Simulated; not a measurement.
# CH6ClFSi2: molecular dynamics, part 2 of 2

Purpose: to follow the molecule's vibrations and see whether its bonds hold. The start is relaxed first. Runs: 250 steps of 0.5 fs at constant energy, with velocities drawn for 400 K; 250 steps of 0.5 fs under a Nosé-Hoover thermostat at 1000 K. SMILES of the start: F[SiH](Cl)C[SiH3].

RHF/STO-3G. The steps go on from the part before.

## (10) More of the same log: dynamics from the start

The log, continued, cut to the lines that bear on the results:

```text
md step   172: t =    86.00 fs  T =   590.7 K  F+E_penalty+E_count = -31696.21952930 eV  E_kin = 0.687157 eV  conserved = -31695.74730742 eV  (18 SCF iters)
[...]
md step   191: t =    95.50 fs  T =   649.4 K  F+E_penalty+E_count = -31696.24671448 eV  E_kin = 0.755487 eV  conserved = -31695.74633713 eV  (18 SCF iters)
[...]
md step   210: t =   105.00 fs  T =   585.9 K  F+E_penalty+E_count = -31696.09120062 eV  E_kin = 0.681576 eV  conserved = -31695.74540635 eV  (18 SCF iters)
[...]
md step   229: t =   114.50 fs  T =   749.1 K  F+E_penalty+E_count = -31696.20906927 eV  E_kin = 0.871435 eV  conserved = -31695.74667018 eV  (19 SCF iters)
[...]
md step   248: t =   124.00 fs  T =   736.0 K  F+E_penalty+E_count = -31696.09873557 eV  E_kin = 0.856196 eV  conserved = -31695.74544972 eV  (18 SCF iters)
[...]
Atom 2 at     1.548468    -2.196541     1.819504 Å, force    -0.259374    -0.284564     0.447197 eV/Å
Atom 3 at    -0.140058    -0.765986    -0.361917 Å, force     0.139232     1.873056     0.751272 eV/Å
Atom 4 at    -0.727196     0.906032    -1.086253 Å, force    -0.424540    -0.710321     0.011226 eV/Å
Atom 5 at     1.971522     0.295189     1.124899 Å, force    -0.414177     1.205201    -0.124549 eV/Å
Atom 6 at    -0.855941    -1.577758    -0.248516 Å, force    -0.416784     0.892855     0.237524 eV/Å
Atom 7 at     0.595106    -1.197883    -1.019644 Å, force     0.535586     0.280420    -0.009468 eV/Å
Atom 8 at    -1.630801     1.566731    -0.169956 Å, force     0.743272    -0.236912    -0.143115 eV/Å
Atom 9 at     0.471979     1.753045    -1.304323 Å, force    -1.453560    -0.949629    -0.043412 eV/Å
Atom 10 at    -1.565941     0.602852    -2.212983 Å, force     0.714377     0.472246    -0.149802 eV/Å
Dipole moment:    -0.290922     0.713768    -0.473556 e Å
Checks for a lower state left out: stability, starts, cluster_reference, orbital_swaps, neighbouring_geometries, increment
```

Run time: 3.5 min. Hardware: 1 thread of Arm Neoverse V1, shared host; peak memory 0.09 GiB.

## (11) The trajectory

One step in 13; energies are changes from step 0:

```csv
time (fs),T (K),potential energy change (meV/atom),conserved energy change (meV/atom)
0.0,1000,0.0,0.00
6.5,336,70.6,0.24
13.0,659,36.5,0.14
19.5,444,60.0,0.23
26.0,442,60.7,0.21
32.5,469,58.8,0.21
39.0,425,64.4,0.15
45.5,591,48.2,0.11
52.0,665,42.2,0.14
58.5,420,70.4,0.21
65.0,565,56.9,0.23
71.5,548,61.6,0.25
78.0,349,84.5,0.29
84.5,675,53.2,0.15
91.0,343,91.0,0.22
97.5,874,38.1,0.09
104.0,657,66.4,0.21
110.5,676,68.8,0.26
117.0,773,63.6,0.31
123.5,739,73.2,0.32
125.0,748,73.4,0.25
```

time (fs), T (K) and a bar:
```
      0.0       1000 ##############################
      5.5        424 #######
     11.0        530 ###########
     16.5        712 ##################
     21.5        344 ###
     27.0        520 ###########
     32.5        469 #########
     38.0        392 #####
     43.5        495 ##########
     49.0        539 ###########
     54.5        628 ###############
     60.0        327 ###
     65.0        565 ############
     70.5        637 ###############
     76.0        259 
     81.5        703 ##################
     87.0        480 #########
     92.5        398 ######
     98.0        886 #########################
    103.5        692 ##################
    108.5        713 ##################
    114.0        724 ###################
    119.5        885 #########################
    125.0        748 ####################
```

Maxima of the velocity power spectrum (cm⁻¹, relative height; resolution about 530 cm⁻¹): 1070 (100).

## (12) Snapshots as a file

Extended XYZ, with forces in eV/Å:

```xyz
11
time_fs=15.5 T=719 dE=0.3344
F    -0.128    0.057    2.508   -0.210    0.117   -0.725
Si    0.780   -0.357    1.231    0.550    0.402    1.468
Cl    1.500   -2.223    1.893    0.246    0.226   -0.330
C     0.012   -0.560   -0.418    0.945   -1.983   -0.081
Si   -0.814    0.900   -1.129   -2.576   -0.019   -1.130
H     1.833    0.642    1.140   -0.356   -0.815    0.074
H    -0.568   -1.479   -0.508   -0.316    0.682    0.529
H     0.882   -0.820   -1.024   -0.306    0.580   -0.132
H    -1.764    1.547   -0.271    0.378   -0.380    0.140
H     0.144    1.839   -1.456    0.972    0.893   -0.417
H    -1.571    0.492   -2.303    0.675    0.298    0.603
11
time_fs=31.0 T=487 dE=0.6227
F    -0.089    0.015    2.580   -0.977    0.775   -0.169
Si    0.780   -0.334    1.288    2.150   -0.574   -1.093
Cl    1.471   -2.204    1.868    0.336   -0.954    0.081
C     0.091   -0.585   -0.446   -0.991    0.626   -0.241
Si   -0.852    0.905   -1.194    2.888    0.196    0.525
H     2.007    0.439    1.287   -0.915    0.103   -0.052
H    -0.548   -1.457   -0.425   -0.564    0.224    0.343
H     0.849   -0.925   -1.145    0.586    0.578    0.536
H    -1.515    1.453   -0.042   -0.425    0.136   -0.837
H     0.147    1.883   -1.725   -1.300   -1.115    0.888
H    -1.582    0.463   -2.314   -0.787    0.005    0.017
11
time_fs=47.0 T=567 dE=0.5628
F    -0.132    0.039    2.591    0.431   -0.234   -1.445
Si    0.843   -0.330    1.311   -1.905    0.691    1.298
Cl    1.468   -2.242    1.844    0.580   -0.151   -0.074
C     0.059   -0.491   -0.364    0.284   -0.721   -0.472
Si   -0.836    0.875   -1.228   -2.666    0.283    0.847
H     1.813    0.697    1.329    0.774   -0.194   -0.123
H    -0.617   -1.331   -0.380   -0.173   -0.154    0.479
H     0.853   -0.826   -1.024    0.120    0.206    0.085
H    -1.737    1.580   -0.391    0.544    0.204    0.895
H    -0.017    1.836   -1.784    1.043    0.634   -0.811
H    -1.871    0.419   -2.100    0.969   -0.565   -0.680
11
time_fs=62.5 T=450 dE=0.7488
F    -0.171    0.073    2.495   -1.048    0.880    1.602
Si    0.849   -0.283    1.369    2.053   -2.150   -1.059
Cl    1.497   -2.294    1.817   -0.454    0.846   -0.095
C     0.027   -0.459   -0.272    0.565    0.111    0.514
Si   -0.877    0.885   -1.234    2.186   -1.528   -0.086
H     2.145    0.344    1.426   -0.833    0.542    0.013
H    -0.627   -1.314   -0.137    0.051    0.121   -0.299
H     0.875   -0.804   -0.861   -0.680   -0.034   -0.474
H    -1.588    1.769   -0.378   -0.528   -0.120   -0.371
H     0.161    1.534   -1.942    0.028    0.810    0.177
H    -1.420    0.066   -2.257   -1.340    0.522    0.078
11
time_fs=78.0 T=349 dE=0.9294
F    -0.262    0.163    2.484    1.704   -1.202   -1.071
Si    0.918   -0.345    1.407   -2.916    2.663    0.018
Cl    1.511   -2.301    1.784    0.324    0.153    0.327
C     0.008   -0.449   -0.235   -0.171   -0.442    0.094
Si   -0.848    0.854   -1.246    0.065    3.685    0.665
H     1.887    0.707    1.480    0.577   -0.777    0.044
H    -0.791   -1.118    0.078    0.203   -0.377   -0.830
H     0.617   -0.931   -0.986    0.138   -0.840    0.451
H    -1.729    1.661   -0.454    0.565   -0.103    0.434
H     0.067    1.856   -1.882   -0.913   -1.718    0.639
H    -1.827    0.419   -2.157    0.424   -1.042   -0.772
11
time_fs=94.0 T=468 dE=0.8690
F    -0.228    0.177    2.426   -1.466    0.841    2.081
Si    0.835   -0.308    1.411    1.254   -3.082   -2.696
Cl    1.534   -2.288    1.768   -0.511    0.082    0.522
C    -0.019   -0.586   -0.236   -0.096    2.814   -0.140
Si   -0.824    0.894   -1.204   -0.534   -4.029    1.444
H     2.107    0.251    1.560    0.259    1.432   -0.209
H    -0.916   -1.148   -0.013    0.469   -0.715    0.057
H     0.660   -1.158   -0.860   -0.518   -0.029   -0.030
H    -1.611    1.604   -0.250   -0.153    0.092   -0.405
H     0.073    1.700   -1.829    1.400    1.386   -0.910
H    -1.556    0.089   -2.164   -0.103    1.207    0.286
11
time_fs=109.5 T=715 dE=0.7028
F    -0.247    0.209    2.490    1.699   -1.484   -1.633
Si    0.812   -0.359    1.299   -2.047    2.843    2.229
Cl    1.538   -2.260    1.783    0.265    0.508    0.232
C    -0.076   -0.559   -0.266    0.692   -2.756   -0.199
Si   -0.775    0.839   -1.121    0.609    3.617   -1.321
H     1.685    0.783    1.140    0.639   -1.115    0.318
H    -0.794   -1.349   -0.116   -0.130   -0.171   -0.259
H     0.687   -0.952   -0.942   -0.565   -0.169    0.154
H    -1.532    1.726   -0.295   -0.103   -0.383   -0.004
H     0.380    1.605   -1.567   -0.734   -0.336    0.345
H    -1.482    0.577   -2.322   -0.325   -0.554    0.138
11
time_fs=125.0 T=748 dE=0.8075
F    -0.149    0.138    2.457   -1.850    1.304    2.086
Si    0.710   -0.335    1.271    2.686   -3.847   -3.063
Cl    1.548   -2.196    1.819   -0.259   -0.285    0.447
C    -0.140   -0.766   -0.362    0.139    1.873    0.751
Si   -0.727    0.906   -1.086   -0.424   -0.710    0.011
H     1.972    0.295    1.125   -0.414    1.205   -0.124
H    -0.856   -1.578   -0.248   -0.417    0.893    0.237
H     0.595   -1.198   -1.020    0.536    0.280   -0.009
H    -1.631    1.567   -0.170    0.743   -0.237   -0.143
H     0.472    1.753   -1.304   -1.454   -0.950   -0.043
H    -1.566    0.603   -2.213    0.714    0.472   -0.150
```

Reading of run 2. Against a set 1000 K the second half averages 624 K with a spread of 170 K; 65 meV/atom has gone into potential energy, and a thermostat that acts over some 100 fs has not made it up in 125 fs. The conserved energy strays from its start by at most 0.37 meV/atom, 0.6 % of the mean kinetic energy, which is good for a step of 0.5 fs. The bonds all hold.

## (13) What came out

The summary covers parts 1 to 2.

```
                                     quantity                                    value
                      relaxation of the start                 11 moves, 0.638 eV lower
                                run 1: length                      250 steps of 0.5 fs
      run 1: temperature, first and last step                            400 and 258 K
              run 1: temperature, second half            mean 201 K, from 137 to 258 K
         run 1: potential energy, second half  +21 meV/atom from this run's first step
    run 1: largest change of the total energy                            0.15 meV/atom
                run 1: bonds formed or broken                                        0
                                run 2: length                      250 steps of 0.5 fs
      run 2: temperature, first and last step                           1000 and 748 K
              run 2: temperature, second half            mean 624 K, from 251 to 895 K
         run 2: potential energy, second half  +65 meV/atom from this run's first step
run 2: largest change of the conserved energy                            0.37 meV/atom
                run 2: bonds formed or broken                                        0
```

**Reading.** Mean temperatures of the second halves: 201 K, 624 K. No bond formed or broke in any run. 125 fs on 11 atoms is far too short and small for converged averages. The nuclei move classically, without zero-point motion, which matters most for hydrogen. The basis is very small, so the numbers are rough.
